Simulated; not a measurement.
# LiFeP: the cost of one run

Program: an electronic-structure code. Level of theory: DFT PBEsol, scalar-relativistic, plane waves, PAW. These are calculated values, not measurements.

1 further run of the same task is left out (it didn't finish).

### 1 The starting structure

The structure is hexagonal, space group P6_3mc (No. 186). The conventional cell has a = 3.804 Å, b = 3.804 Å, c = 6.233 Å, α = 90.00°, β = 90.00°, γ = 120.00°. Li (site symmetry 3m) has 4 P at 2.26 to 2.59 Å and 3 Fe at 2.51 Å as nearest neighbours. Fe (site symmetry 3m) is surrounded by 6 Li at 2.51 to 2.90 Å and 6 P at 2.59 to 2.81 Å. P (site symmetry 3m) is surrounded by 4 Li at 2.26 to 2.59 Å and 6 Fe at 2.59 to 2.81 Å.

Coordinates:

```xyz
6
Lattice="3.8040 0.0000 0.0000 -1.9020 3.2943 0.0000 0.0000 0.0000 6.2335" Properties=species:S:1:pos:R:3 pbc="T T T"
Li    0.0000    2.1962    0.3229
Li    1.9020    1.0981    3.4396
Fe    0.0000    0.0000    1.5397
Fe    0.0000    0.0000    4.6564
P     0.0000    2.1962    2.9110
P     1.9020    1.0981    6.0278
```

This is candidate A: CaZnSn type (P6_3mc, No. 186).

(A quick probe on a coarse mesh, which set the mesh and smearing, is not shown.)

### 3 A loose first relaxation (candidate A)

Input file input.yaml:

```yaml
crystal:
  lattice:
    - [3.8039858532, 0.0, 0.0]
    - [-1.9019929266, 3.2943483844, 0.0]
    - [0.0, 0.0, 6.2334692539]
  atoms:
    - { symbol: Li, position: [0.3333333333, 0.6666666667, 0.0518] }
    - { symbol: Li, position: [0.6666666667, 0.3333333333, 0.5518] }
    - { symbol: Fe, position: [0.0, 0.0, 0.247], spin: 2.87 }
    - { symbol: Fe, position: [0.0, 0.0, 0.747], spin: 2.87 }
    - { symbol: P, position: [0.3333333333, 0.6666666667, 0.467] }
    - { symbol: P, position: [0.6666666667, 0.3333333333, 0.967] }
basis:
  ecutwfc: 420
kpoints:
  mp_grid: { grid: [6, 6, 4] }
hamiltonian:
  xc: pbesol
scf:
  occupations: { method: gaussian, width: 0.1 }
  lower_state_search: "off"
output:
  forces: true
  stress: true
  eigenvalues: true
  populations: true
magnetization:
  spin_polarized: true
relax:
  adjacent_minimum: "off"
  f_tol: 0.04
  max_steps: 70
  cell: { stress_tol: 0.4 }
```

Run with:

```
$ dft run input.yaml --threads 1 --pin off --max-ram 2560MiB --backend cpu --events-out ev --progress --plain --runs-dir out
```

**Question.** How long does this run take on 1 thread of Arm Neoverse V1, shared host, and how much memory does it need?

About 4.9 min, with a peak of 0.51 GiB.
